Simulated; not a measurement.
# BaMn2Sb2: the cost of one run

Program: an electronic-structure code. Level of theory: DFT PBE, scalar-relativistic, plane waves, PAW. These are calculated values, not measurements.

1 further run of the same task is left out (it didn't finish).

**1. The system as given**

Symmetry: I4/mmm, No. 139, tetragonal system. Conventional cell: a = 4.397 Å, b = 4.397 Å, c = 14.330 Å, α = 90.00°, β = 90.00°, γ = 90.00°. Around Ba (site symmetry 4/mmm) lie 8 Sb at 3.67 Å and 8 Mn at 4.20 Å. Mn (site symmetry -4m2) has 4 Sb at 2.74 Å and 4 Mn at 3.11 Å as nearest neighbours. Sb (site symmetry 4mm) has 4 Mn at 2.74 Å as nearest neighbours.

Coordinates:

```
Ba Mn Sb
1.0
    -2.19850    2.19850    7.16500
     2.19850   -2.19850    7.16500
     2.19850    2.19850   -7.16500
Ba Mn Sb
1 2 2
Direct
  0.00000 0.00000 0.00000
  0.75000 0.25000 0.50000
  0.25000 0.75000 0.50000
  0.36420 0.36420 0.00000
  0.63580 0.63580 0.00000
```

The moments start at Mn 3.50 μB.

**2. First run, at the start cell**

Input file input.yaml:

```yaml
crystal:
  lattice:
    - [-2.1985, 2.1985, 7.165]
    - [2.1985, -2.1985, 7.165]
    - [2.1985, 2.1985, -7.165]
  atoms:
    - { symbol: Ba, position: [0.0, 0.0, 0.0] }
    - { symbol: Mn, position: [0.75, 0.25, 0.5], spin: 3.5 }
    - { symbol: Mn, position: [0.25, 0.75, 0.5], spin: 3.5 }
    - { symbol: Sb, position: [0.3642, 0.3642, 0.0] }
    - { symbol: Sb, position: [0.6358, 0.6358, 0.0] }
basis:
  ecutwfc: 420
  ecutrho_ratio: 4
kpoints:
  mp_grid: { grid: [12, 12, 12] }
hamiltonian:
  xc: pbe
scf:
  occupations: { method: gaussian, width: 0.05 }
output:
  forces: true
  stress: true
  eigenvalues: true
  populations: true
magnetization:
  spin_polarized: true
relax:
  f_tol: 0.01
  max_steps: 60
  cell: { stress_tol: 0.04 }
```

Started as:

```sh
$ dft run input.yaml --threads 4 --pin off --max-ram 10240MiB --backend cpu --events-out ev --progress --plain --runs-dir out
```

What time and memory should one allow on 4 threads of Arm Neoverse V1, shared host?

About 5.4 min, with a peak of 1.6 GiB.
